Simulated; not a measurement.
# TiOsC4N4: from a guess to a relaxed structure

Aim: relax a trial structure of TiOsC4N4 and see where it ends.

Computed with an electronic-structure code (DFT PBE, scalar-relativistic, plane waves, PAW, unless a step's input says otherwise).

## Step 1: Starting point

The structure is cubic, space group P-43m (No. 215). Conventional cell: a = 5.881 Å, b = 5.881 Å, c = 5.881 Å, α = 90.00°, β = 90.00°, γ = 90.00°. Ti (site symmetry -43m) has 4 C at 1.94 Å in its first shell of neighbours. Os (site symmetry -43m) is surrounded by 4 N at 1.99 Å. C (site symmetry 3m) is surrounded by 1 N at 1.17 Å and 1 Ti at 1.94 Å. N (site symmetry 3m) has 1 C at 1.17 Å and 1 Os at 1.99 Å in its first shell of neighbours.

As a file:

```xyz
10
Lattice="5.8809 0.0000 0.0000 0.0000 5.8809 0.0000 0.0000 0.0000 5.8809" Properties=species:S:1:pos:R:3 pbc="T T T"
Ti    0.0000    0.0000    0.0000
Os    2.9404    2.9404    2.9404
C     1.1189    1.1189    1.1189
C     1.1189    4.7620    4.7620
C     4.7620    1.1189    4.7620
C     4.7620    4.7620    1.1189
N     1.7944    1.7944    1.7944
N     1.7944    4.0865    4.0865
N     4.0865    1.7944    4.0865
N     4.0865    4.0865    1.7944
```

The cell is invented: two interpenetrating cyanide-bridged diamond nets (P-43m, No. 215). Its size is a rough estimate.

## Step 2: The guess as it stands, on a coarse mesh

The input, input.yaml:

```yaml
crystal:
  lattice:
    - [5.88088984, 0.0, 0.0]
    - [0.0, 5.88088984, 0.0]
    - [0.0, 0.0, 5.88088984]
  atoms:
    - { symbol: Ti, position: [0.0, 0.0, 0.0], spin: -1.0 }
    - { symbol: Os, position: [0.5, 0.5, 0.5], spin: 1.0 }
    - { symbol: C, position: [0.19026114, 0.19026114, 0.19026114] }
    - { symbol: C, position: [0.19026114, 0.80973886, 0.80973886] }
    - { symbol: C, position: [0.80973886, 0.19026114, 0.80973886] }
    - { symbol: C, position: [0.80973886, 0.80973886, 0.19026114] }
    - { symbol: "N", position: [0.30512468, 0.30512468, 0.30512468] }
    - { symbol: "N", position: [0.30512468, 0.69487532, 0.69487532] }
    - { symbol: "N", position: [0.69487532, 0.30512468, 0.69487532] }
    - { symbol: "N", position: [0.69487532, 0.69487532, 0.30512468] }
basis:
  ecutwfc: 420
kpoints:
  mp_grid: { grid: [4, 4, 4] }
hamiltonian:
  xc: pbe
scf:
  occupations: { method: gaussian, width: 0.1 }
  lower_state_search: "off"
output:
  forces: true
  stress: true
  eigenvalues: true
  populations: true
magnetization:
  spin_polarized: true
```

Run with:

```
> dft run input.yaml --threads 1 --pin off --max-ram 2560MiB --backend cpu --events-out ev --progress --plain --runs-dir out
```

What it wrote, cut to the lines that bear on the results:

```text
Warning: RAYON_NUM_THREADS=1 ignored (pool sized by the plan → 1); use --threads N
[...]
Pseudopotentials: kind: paw
Pseudopotential: Ti, paw, valence charge 12, recommended cutoff 420 eV (normal), Ti.paw
Pseudopotential: Os, paw, valence charge 16, recommended cutoff 420 eV (normal), Os.paw
Pseudopotential: C, paw, valence charge 4, recommended cutoff 420 eV (normal), C.paw
Pseudopotential: N, paw, valence charge 5, recommended cutoff 420 eV (normal), N.paw
Functional definition: PBE
[...]
Crystal: 10 atoms, lattice volume = 203.390 Å³
Basis set: ecut = 420 eV, 3911 PW (Γ), exchange–correlation on 80×80×80 points (8 copies of the dense FFT grid, shifted against one another)
[...]
  atom   7  N      1.95783802     1.95783802     1.95783802
  atom   8  N      1.95783802    -1.95783802    -1.95783802
[...]
--- Stress (GPa, compression-positive) ---
        4.755231       0.000000       0.000000
        0.000000       4.755231       0.000000
        0.000000       0.000000       4.755231
  P = ⅓ Tr σ = 4.7552 GPa (47.552 kbar)
--- Band table (eV; the first three rows and the last of 20) ---
[...]
--- Löwdin populations: 10 sites ---
  site symbol       q [e]    m [muB]
     0     Ti     11.0453    -0.0285
     1     Os     14.8575     1.2680
     2      C      4.1467     0.1139
     3      C      4.1467     0.1139
     4      C      4.1467     0.1139
     5      C      4.1467     0.1139
     6      N      5.2234     0.0355
     7      N      5.2234     0.0355
     8      N      5.2234     0.0355
     9      N      5.2234     0.0355
  spilling = 0.009641 (of n_electrons = 64.000000)
```

Run time: 23 s. Hardware: 1 thread of AMD EPYC 7R43 (Zen 3), shared host; peak memory 0.54 GiB.

Site by site:

| atom | moment in the atom's sphere (μB) | Löwdin electrons |
| --- | --- | --- |
| Ti1 | -0.03 | 11.05 |
| Os2 | 0.72 | 14.86 |
| C3 | 0.03 | 4.15 |
| C4 | 0.03 | 4.15 |
| C5 | 0.03 | 4.15 |
| C6 | 0.03 | 4.15 |
| N7 | 0.00 | 5.22 |
| N8 | 0.00 | 5.22 |
| N9 | 0.00 | 5.22 |
| N10 | 0.00 | 5.22 |

The Löwdin counts miss 0.62 of the 64 electrons, which the atomic orbitals do not span, so they are no charges.

The probe gives pressure 4.8 GPa, largest force 3.39 eV/Å, gap on this mesh none (metal). A guess like this is first relaxed loosely on the coarse mesh.

## Step 3: Rough relaxation on the coarse mesh

input.yaml, as its differences from that of step 2:

```diff
@@ -32 +32,6 @@
   spin_polarized: true
+relax:
+  adjacent_minimum: "off"
+  f_tol: 0.04
+  max_steps: 70
+  cell: { stress_tol: 0.4 }
```

Run with:

```
> dft run input.yaml --threads 1 --pin off --max-ram 2560MiB --backend cpu --events-out ev --progress --plain --runs-dir out
```

What it wrote:

```text
Warning: RAYON_NUM_THREADS=1 ignored (pool sized by the plan → 1); use --threads N
Engine: dft, x86_64-unknown-linux-gnu
[... 6 set-up lines as earlier in the session ...]
  parameter kappa = 0.804
  parameter beta = 0.06672455060314922
  exchange = pbe_x(kappa = kappa, mu = beta*pi^2/3)
  correlation = pbe_c(beta = beta)
Crystal: 10 atoms, lattice volume = 203.390 Å³
Basis set: ecut = 420 eV, 3911 PW (Γ), exchange–correlation on 80×80×80 points (8 copies of the dense FFT grid, shifted against one another)
Bands: 43, of which v1, the nominal top of the filled ones, is band 32 counted from 1 (31 counted from 0)
Symmetry: 24 space group operations
Space group: P-43m (ITA 215), of the structure as read, at distance tolerance 5.9e-5 Å
Magnetic group: BNS 215.70 (UNI 1572), of the structure as read, at distance tolerance 5.9e-5 Å
k-points: 10 of 64 (time reversal used)
Non-local potential: Ti, projectors of the file, l = 0: 3, l = 1: 2, l = 2: 3, l = 3: 1
Non-local potential: Os, projectors of the file, l = 0: 3, l = 1: 2, l = 2: 2, l = 3: 1
Non-local potential: C, projectors of the file, l = 0: 2, l = 1: 2, l = 2: 1
Non-local potential: N, projectors of the file, l = 0: 2, l = 1: 2, l = 2: 1
PAW form: soft (Blöchl's): semilocal exchange-correlation on the pseudo side does not see the compensation charge
PAW one-centre angular grid: Ti, 590 points (default); XC on 64 Gauss nodes
PAW one-centre angular grid: Os, 590 points (default); XC on 64 Gauss nodes
PAW one-centre angular grid: C, 110 points (default); XC on 64 Gauss nodes
PAW one-centre angular grid: N, 110 points (default); XC on 64 Gauss nodes
Initial density: superposition of atomic densities (chi_scale 0.1, normalization cell, long waves kept (reshape's long-wave potential 0.13 eV rms))
Starting moments: Σ|m| = 2 μB on 2 of 10 sites
Starting magnetic order: compensated ferrimagnet; no operation exchanges its spin sublattices
Initial wavefunctions: pseudopotential atomic-orbital guess
Functional: x = pbe(κ = 0.804, μ = 0.2195149727645171), c = pbe(β = 0.06672455060314922)
SCF iter   1: F=—  HF=-16435.108601 eV  |F-HF|=—  |Δ(HF+E_count)|=         —  Δρ=1.10e-1 (↑1.09e-1 ↓1.10e-1)  dr2=2.65e2  dr2_m=4.87e-1  M=-1.745 μB ∫|m|=2.163 μB  β_m=0.30  ethr=3.10e-3  ⟨swp⟩=5.5  Hψ=3327  notcnv=0  defer=1
preconditioner: auto → Kerker (q_TF=auto, 2.250 Å⁻¹)  [metal: Δε(μ)=0.039 eV  Ē_g=10.252 eV  σ=0.100 eV  W_gap=0.21  n_scr=32 (ndim 8)  ℏωp=18.0 eV  f_vac=0.148  D(μ)=8.06/eV (n_scr^D=80)]
spin=Collinear: Kerker preconditioning applied to the charge; magnetization (m = ρ↑ − ρ↓) channel mixes plain (no charge-response kernel on spin).
SCF iter   2: F=—  HF=-16425.159752 eV  |F-HF|=—  |Δ(HF+E_count)|=    9.95e0  Δρ=7.16e-2 (↑5.52e-2 ↓7.16e-2)  dr2=3.98e1  dr2_m=9.17e-1  M=1.750 μB ∫|m|=1.832 μB  β_m=0.30  ethr=3.10e-3  ⟨swp⟩=3.6  Hψ=2198  notcnv=0  defer=80
SCF iter   3: F=—  HF=-16419.775152 eV  |F-HF|=—  |Δ(HF+E_count)|=    5.38e0  Δρ=4.16e-2 (↑3.02e-2 ↓4.16e-2)  dr2=9.69e0  dr2_m=3.52e-1  M=1.364 μB ∫|m|=1.575 μB  β_m=0.30  ethr=3.10e-3  ⟨swp⟩=3.0  Hψ=1854  notcnv=0  defer=97
SCF iter   4: F=—  HF=-16420.449498 eV  |F-HF|=—  |Δ(HF+E_count)|=   6.74e-1  Δρ=6.15e-2 (↑6.15e-2 ↓4.76e-2)  dr2=5.75e1  dr2_m=1.79e-1  M=0.039 μB ∫|m|=0.897 μB  β_m=0.30  ethr=3.10e-3  ⟨swp⟩=3.0  Hψ=1878  notcnv=0  defer=101
SCF iter   5: F=—  HF=-16417.155615 eV  |F-HF|=—  |Δ(HF+E_count)|=    3.29e0  Δρ=9.64e-3 (↑8.88e-3 ↓9.64e-3)  dr2=5.16e-1  dr2_m=8.01e-2  M=0.664 μB ∫|m|=1.086 μB  β_m=0.30  ethr=3.10e-3  ⟨swp⟩=3.0  Hψ=1691  notcnv=0  defer=100
SCF iter   6: F=—  HF=-16417.124060 eV  |F-HF|=—  |Δ(HF+E_count)|=   3.16e-2  Δρ=1.02e-2 (↑5.68e-3 ↓1.02e-2)  dr2=4.78e-1  dr2_m=6.09e-2  M=0.931 μB ∫|m|=1.171 μB  β_m=0.30  ethr=8.06e-4  ⟨swp⟩=2.8  Hψ=1494  notcnv=0  defer=100
SCF iter   7: F=—  HF=-16417.214314 eV  |F-HF|=—  |Δ(HF+E_count)|=   9.03e-2  Δρ=1.14e-2 (↑1.14e-2 ↓5.31e-3)  dr2=1.41e0  dr2_m=2.55e-2  M=0.564 μB ∫|m|=1.007 μB  β_m=0.30  ethr=7.47e-4  ⟨swp⟩=3.0  Hψ=1355  notcnv=0  defer=100
Mixer restart at iter 7: flushing history
spin-set hold released at iteration 7 (site moments contracting): the magnetisation degrees of freedom join the quasi-Newton model from the next iteration; the mixer history was flushed
SCF iter   8: F=—  HF=-16417.180498 eV  |F-HF|=—  |Δ(HF+E_count)|=   3.38e-2  Δρ=7.55e-3 (↑4.84e-3 ↓7.55e-3)  dr2=4.40e-1  dr2_m=3.13e-2  M=1.051 μB ∫|m|=1.212 μB  β_m=0.25  ethr=7.47e-4  ⟨swp⟩=2.1  Hψ=1130  notcnv=0  defer=101
SCF iter   9: F=—  HF=-16417.162244 eV  |F-HF|=—  |Δ(HF+E_count)|=   1.83e-2  Δρ=3.16e-3 (↑3.16e-3 ↓3.08e-3)  dr2=2.45e-2  dr2_m=1.49e-2  M=0.913 μB ∫|m|=1.140 μB  β_m=0.23  ethr=6.87e-4  ⟨swp⟩=2.0  Hψ=882  notcnv=0  defer=100
SCF iter  10: F=—  HF=-16417.180560 eV  |F-HF|=—  |Δ(HF+E_count)|=   1.83e-2  Δρ=2.46e-3 (↑2.46e-3 ↓1.83e-3)  dr2=1.78e-2  dr2_m=6.91e-3  M=1.009 μB ∫|m|=1.190 μB  β_m=0.41  ethr=3.82e-5  ⟨swp⟩=1.4  Hψ=780  notcnv=0  defer=100
SCF iter  11: F=—  HF=-16417.203700 eV  |F-HF|=—  |Δ(HF+E_count)|=   2.31e-2  Δρ=1.79e-3 (↑1.79e-3 ↓1.34e-3)  dr2=3.03e-3  dr2_m=4.37e-3  M=1.309 μB ∫|m|=1.391 μB  β_m=0.74  ethr=2.77e-5  ⟨swp⟩=2.0  Hψ=1166  notcnv=0  defer=100
SCF iter  12: F=—  HF=-16417.213490 eV  |F-HF|=—  |Δ(HF+E_count)|=   9.79e-3  Δρ=2.44e-3 (↑2.44e-3 ↓1.60e-3)  dr2=1.45e-2  dr2_m=6.42e-3  M=1.574 μB ∫|m|=1.624 μB  β_m=0.30  ethr=4.73e-6  ⟨swp⟩=2.0  Hψ=1371  notcnv=0  defer=100  recentre
SCF iter  13: F=—  HF=-16417.211400 eV  |F-HF|=—  |Δ(HF+E_count)|=   2.09e-3  Δρ=1.75e-3 (↑1.75e-3 ↓1.48e-3)  dr2=2.08e-3  dr2_m=4.69e-3  M=1.511 μB ∫|m|=1.583 μB  β_m=0.57  ethr=4.73e-6  ⟨swp⟩=2.0  Hψ=1082  notcnv=0  defer=100
SCF iter  14: F=—  HF=-16417.225317 eV  |F-HF|=—  |Δ(HF+E_count)|=   1.39e-2  Δρ=1.29e-3 (↑1.29e-3 ↓1.02e-3)  dr2=6.82e-4  dr2_m=2.43e-3  M=1.849 μB ∫|m|=1.918 μB  β_m=0.71  ethr=3.25e-6  ⟨swp⟩=2.0  Hψ=1411  notcnv=0  defer=100
SCF iter  15: F=—  HF=-16417.228887 eV  |F-HF|=—  |Δ(HF+E_count)|=   3.57e-3  Δρ=1.12e-3 (↑1.10e-3 ↓1.12e-3)  dr2=4.34e-3  dr2_m=1.90e-3  M=1.986 μB ∫|m|=2.134 μB  β_m=0.98  ethr=1.07e-6  ⟨swp⟩=3.0  Hψ=1916  notcnv=0  defer=100
SCF iter  16: F=—  HF=-16417.230141 eV  |F-HF|=—  |Δ(HF+E_count)|=   1.25e-3  Δρ=3.96e-4 (↑1.45e-4 ↓3.96e-4)  dr2=6.06e-4  dr2_m=9.57e-5  M=1.966 μB ∫|m|=2.102 μB  β_m=0.99  ethr=1.07e-6  ⟨swp⟩=2.1  Hψ=1510  notcnv=0  defer=100
SCF iter  17: F=—  HF=-16417.230211 eV  |F-HF|=—  |Δ(HF+E_count)|=   7.00e-5  Δρ=1.92e-4 (↑1.25e-4 ↓1.92e-4)  dr2=3.26e-4  dr2_m=1.18e-5  M=1.961 μB ∫|m|=2.104 μB  β_m=0.84  ethr=9.47e-7  ⟨swp⟩=2.2  Hψ=1095  notcnv=0  defer=100
SCF iter  18: F=—  HF=-16417.230155 eV  |F-HF|=—  |Δ(HF+E_count)|=   5.55e-5  Δρ=2.09e-4 (↑2.09e-4 ↓1.72e-4)  dr2=1.34e-4  dr2_m=5.74e-5  M=1.969 μB ∫|m|=2.123 μB  β_m=0.92  ethr=5.10e-7  ⟨swp⟩=2.4  Hψ=1289  notcnv=0  defer=100
SCF iter  19: F=—  HF=-16417.230197 eV  |F-HF|=—  |Δ(HF+E_count)|=   4.15e-5  Δρ=4.61e-5 (↑4.61e-5 ↓4.38e-5)  dr2=9.79e-6  dr2_m=2.70e-6  M=1.964 μB ∫|m|=2.116 μB  β_m=0.92  ethr=2.09e-7  ⟨swp⟩=1.6  Hψ=936  notcnv=0  defer=100
SCF iter  20: F=—  HF=-16417.230210 eV  |F-HF|=—  |Δ(HF+E_count)|=   1.28e-5  Δρ=1.89e-5 (↑1.89e-5 ↓1.37e-5)  dr2=3.73e-7  dr2_m=4.74e-7  M=1.962 μB ∫|m|=2.113 μB  β_m=0.96  ethr=1.53e-8  ⟨swp⟩=2.0  Hψ=1178  notcnv=0  defer=100
SCF iter  21: F=—  HF=-16417.230210 eV  |F-HF|=—  |Δ(HF+E_count)|=   4.77e-7  Δρ=8.02e-6 (↑8.02e-6 ↓6.18e-6)  dr2=1.10e-7  dr2_m=8.62e-8  M=1.963 μB ∫|m|=2.114 μB  β_m=0.98  ethr=5.83e-10  ⟨swp⟩=2.0  Hψ=1329  notcnv=0  defer=100
iter 22 did not close the SCF: its close was put off for a magnetic moment that had not settled (scf_convergence_deferred on its scf_iter line)
SCF iter  22: F=-16417.230210 eV  HF=-16417.230210 eV  |F-HF|=1.03e-9  |Δ(HF+E_count)|=   9.08e-8  Δρ=1.06e-6 (↑1.06e-6 ↓9.75e-7)  dr2=1.61e-9  dr2_m=1.68e-9  M=1.963 μB ∫|m|=2.115 μB  β_m=0.90  ethr=1.56e-10  ⟨swp⟩=12.8  Hψ=4138  notcnv=0
SCF iter  23: F=-16417.230210 eV  HF=-16417.230210 eV  |F-HF|=2.06e-9  |Δ(HF+E_count)|=   2.82e-9  Δρ=4.09e-7 (↑4.09e-7 ↓3.76e-7)  dr2=2.62e-9  dr2_m=7.44e-11  M=1.963 μB ∫|m|=2.115 μB  ethr=2.52e-12  ⟨swp⟩=1.0  Hψ=2360  notcnv=0
SCF 1 converged in 23 iterations: F = -16417.230210 eV  dr2 = 2.62e-9
relax step   1: F+E_penalty+E_count = -16417.23021021 eV  Δ(F+E_penalty+E_count) = +0.000e0 eV  max|allowed force component| = 1.958e0 eV/Å  Δτ_max = 0.0000 Å  P = +4.755 GPa  Ω = 203.390 Å³  (23 SCF iters, dr2 threshold 1.00e-7 eV, accepted)
[... 47 lines left out ...]
relax step   2: F+E_penalty+E_count = -16417.88809484 eV  Δ(F+E_penalty+E_count) = -6.579e-1 eV  max|allowed force component| = 6.805e-1 eV/Å  Δτ_max = 0.0698 Å  P = +0.260 GPa  Ω = 208.838 Å³  energy of the carried Pulay correction = -9.698e-3 eV  (36 SCF iters, dr2 threshold 1.00e-6 eV, accepted)
[... 30 lines left out ...]
relax step   3: F+E_penalty+E_count = -16417.93057702 eV  Δ(F+E_penalty+E_count) = -4.248e-2 eV  max|allowed force component| = 2.595e-1 eV/Å  Δτ_max = 0.0488 Å  P = +1.658 GPa  Ω = 205.554 Å³  energy of the carried Pulay correction = -3.882e-3 eV  (17 SCF iters, dr2 threshold 1.00e-6 eV, accepted)
[... 30 lines left out ...]
relax step   4: F+E_penalty+E_count = -16417.96122762 eV  Δ(F+E_penalty+E_count) = -3.065e-2 eV  max|allowed force component| = 5.714e-2 eV/Å  Δτ_max = 0.0184 Å  P = +0.034 GPa  Ω = 208.687 Å³  energy of the carried Pulay correction = -9.432e-3 eV  (17 SCF iters, dr2 threshold 1.00e-6 eV, accepted)
[... 20 lines left out ...]
relax step   5: F+E_penalty+E_count = -16417.96150758 eV  Δ(F+E_penalty+E_count) = -2.800e-4 eV  max|allowed force component| = 1.512e-2 eV/Å  Δτ_max = 0.0022 Å  P = +0.049 GPa  Ω = 208.848 Å³  energy of the carried Pulay correction = -9.714e-3 eV  (11 SCF iters, dr2 threshold 2.04e-7 eV, accepted)
[... 13 lines left out ...]
relax step   6: F+E_penalty+E_count = -16417.97207659 eV  Δ(F+E_penalty+E_count) = -1.057e-2 eV  max|allowed force component| = 1.561e-2 eV/Å  Δτ_max = 0.0000 Å  P = +0.121 GPa  Ω = 208.848 Å³  stress off target by 1.21e-1 GPa  SCF on the basis re-selected at this cell (its energy is not comparable with the rows above)  (7 SCF iters)
basis re-selected at this cell: Δ(F+E_penalty+E_count) = -1.057e-2 eV, ΔP = +0.072 GPa vs the last step (what re-selecting the basis moved, of the pressure what is left beyond the Pulay correction that the steps carried, after the strain that the cell walked since its last selection, with what the two solves' SCF thresholds leave and, on support functions, any second-order correction that the steps lacked; it is no measure of the basis error at this ecutwfc). This SCF's stress stands 1.21e-1 GPa from its target on what of the cell is left free (relax.cell.stress_tol is 4.00e-1 GPa) and its largest allowed force component is 1.56e-2 eV/Å (relax.f_tol is 4.00e-2 eV/Å): within both
SCF converged after 7 iterations
Magnetization: -0.0001 μB (31.9999 up, 32.0001 down)
Absolute magnetization: 0.0001 μB (∫|ρ↑−ρ↓|, with the PAW one-centre terms)
Spin contamination: 0.0000 ħ² per cell (⟨S²⟩ above its minimum at these occupations)
Per-site moments (μB) at R_I (Å): [(1.5371521537902064e-6, 0.8415884890546964), (-3.3562497838761455e-5, 0.783761970275053), (-2.8590160480278816e-6, 0.49413815300355696), (-2.8590160480806827e-6, 0.49413815300355685), (-2.8590160480554085e-6, 0.49413815300355685), (-2.8590160480747645e-6, 0.49413815300355685), (4.7334830636838356e-7, 0.49413815300355696), (4.7334830638914693e-7, 0.49413815300355685), (4.7334830639767353e-7, 0.49413815300355685), (4.7334830639205707e-7, 0.49413815300355685)]
Free energy (F): -16417.972077 eV
Harris-Foulkes:  -16417.972077 eV  (|F-HF|=7.98e-9)
Internal energy: -16417.934680 eV  (E = F + TS)
E sigma→0 (E₀):  -16417.953378 eV
Entropy (-TS):   -0.037397 eV (-3.740 meV/atom)
Fermi energy:    2.534092 eV
--- Per-component energies (eV) ---
  E_band       = -958.845966
  E_kinetic    = 1687.811752
  E_local      = -6564.517078  (includes V_loc(G=0)·N_el)
  E_nonlocal   = 304.957938
  E_hartree    = 2510.514997
  E_xc         = -779.775391
  E_vxc        = -925.689929  (∫ρ·V_xc dr)
  E_paw        = -10964.981407  (= ΣΔE_a)
  E_vpaw       = -482.436916  (= ΣTr[D̂ρ^β])
  E_aug_tail   = 0.000437  (compensation charges beyond the density's cutoff)
  E_ewald      = -2611.945928
  E_smearing   = -0.037397  (= −TS)
  E_closure    = -0.000000  (closes the sum)
  Σ components = -16417.972077   (vs F -16417.972077, Δ=0.00e0)
--- Forces (eV/Å), atoms counted from 1 ---
  atom   1  Ti    -0.00000000     0.00000000     0.00000000
  atom   2  Os     0.00000000     0.00000000    -0.00000000
  atom   3  C      0.01560800     0.01560800     0.01560800
  atom   4  C      0.01560800    -0.01560800    -0.01560800
  atom   5  C     -0.01560800     0.01560800    -0.01560800
  atom   6  C     -0.01560800    -0.01560800     0.01560800
  atom   7  N     -0.00233183    -0.00233183    -0.00233183
  atom   8  N     -0.00233183     0.00233183     0.00233183
  atom   9  N      0.00233183    -0.00233183     0.00233183
  atom  10  N      0.00233183     0.00233183    -0.00233183
  max |Σ_I F_I| component: 1.13e-17 eV/Å
--- Stress (GPa, compression-positive) ---
        0.121104       0.000000      -0.000000
        0.000000       0.121104       0.000000
       -0.000000       0.000000       0.121104
  P = ⅓ Tr σ = 0.1211 GPa (1.211 kbar)
--- Band table (eV; the first three rows and the last of 20) ---
  k-point 0 ↑: bands = ["-84.5712", "-54.4750", "-44.0763", "-44.0763", "-44.0763", "-30.7650", "-30.7650", "-30.7650", "-16.1132", "-15.9227", "-15.9227", "-15.9227", "-7.4741", "-6.7893", "-6.7893", "-6.7893", "-3.4602", "-3.4602", "-3.4368", "-2.5862", "-2.5862", "-2.5862", "-2.1935", "-2.1935", "-2.1935", "-1.9415", "-1.9415", "-1.9415", "0.7203", "0.7203", "2.3310", "2.3310", "2.3310", "3.6384", "3.6384", "4.4183", "4.4183", "4.4183", "6.5364", "6.5364", "6.5364", "6.7504", "7.8446"]
[... 3 lines left out ...]
--- Relaxed structure (5 steps of the walk, 5 accepted, 1 SCFs on fresh bases) ---
  F+E_penalty+E_count = -16417.97207659 eV   max|allowed force component| = 1.561e-2 eV/Å   (the final SCF, on the basis selected at the relaxed cell)
  cell:  # Å, volume = 208.8476 Å³
    - [5.933029434545362, -7.2222372914521344e-34, 7.896312771987668e-33]
    - [-9.14816723583937e-34, 5.933029434545362, -1.1250640758462101e-32]
    - [9.758045051561997e-33, -1.1250640758462101e-32, 5.933029434545362]
  atoms:
    - { symbol: Ti, position: [4.645877663070574e-19, -2.5810431461502993e-20, 1.7882941798327228e-19] }
    - { symbol: Os, position: [0.5, 0.5, 0.5] }
    - { symbol: C, position: [0.19853574210247982, 0.19853574210247982, 0.19853574210247982] }
    - { symbol: C, position: [0.19853574210247982, 0.8014642578975201, 0.8014642578975201] }
    - { symbol: C, position: [0.8014642578975201, 0.19853574210247982, 0.8014642578975201] }
    - { symbol: C, position: [0.8014642578975201, 0.8014642578975201, 0.19853574210247982] }
    - { symbol: N, position: [0.31510587843823706, 0.31510587843823706, 0.31510587843823706] }
    - { symbol: N, position: [0.31510587843823706, 0.6848941215617629, 0.6848941215617629] }
    - { symbol: N, position: [0.6848941215617629, 0.31510587843823706, 0.6848941215617629] }
    - { symbol: N, position: [0.6848941215617629, 0.6848941215617629, 0.31510587843823706] }
--- Löwdin populations: 10 sites ---
  site symbol       q [e]    m [muB]
     0     Ti     11.0096     0.0000
     1     Os     14.7618    -0.0001
     2      C      4.1697    -0.0000
     3      C      4.1697    -0.0000
     4      C      4.1697    -0.0000
     5      C      4.1697    -0.0000
     6      N      5.2411    -0.0000
     7      N      5.2411    -0.0000
     8      N      5.2411    -0.0000
     9      N      5.2411    -0.0000
  spilling = 0.009144 (of n_electrons = 64.000000)
```

Run time: 3.6 min. Hardware: 1 thread of AMD EPYC 7R43 (Zen 3), shared host; peak memory 0.6 GiB.

Step by step:

```csv
step,energy from step 1 (eV/cell),largest force component (eV/Å),pressure (GPa),volume (Å³)
1,0.0000,1.9578,4.76,203.39
2,-0.6579,0.6805,0.26,208.84
3,-0.7004,0.2595,1.66,205.55
4,-0.7310,0.0571,0.03,208.69
5,-0.7313,0.0151,0.05,208.85
6,-0.7419,0.0156,0.12,208.85
```

Step 1 is the start. Step 6 repeats the geometry before it on a plane-wave basis chosen anew for that cell, so its energy need not be comparable with the rows above.

|  | before | after | change |
| --- | --- | --- | --- |
| a (Å) | 5.881 | 5.933 | +0.9 % |
| b (Å) | 5.881 | 5.933 | +0.9 % |
| c (Å) | 5.881 | 5.933 | +0.9 % |
| volume (Å³/atom) | 20.34 | 20.88 | +2.7 % |
| shortest distance (Å) | 1.170 | 1.198 | +2.4 % |
| space group (0.01 Å) | P-43m | P-43m | same |

Forces and stress were held to the start's 24 operations: a distortion of lower symmetry was not tested.

Site by site:

| atom | Löwdin electrons |
| --- | --- |
| Ti1 | 11.01 |
| Os2 | 14.76 |
| C3 | 4.17 |
| C4 | 4.17 |
| C5 | 4.17 |
| C6 | 4.17 |
| N7 | 5.24 |
| N8 | 5.24 |
| N9 | 5.24 |
| N10 | 5.24 |

The Löwdin counts miss 0.58 of the 64 electrons, which the atomic orbitals do not span, so they are no charges.

(Continued in part 2 of 2.)
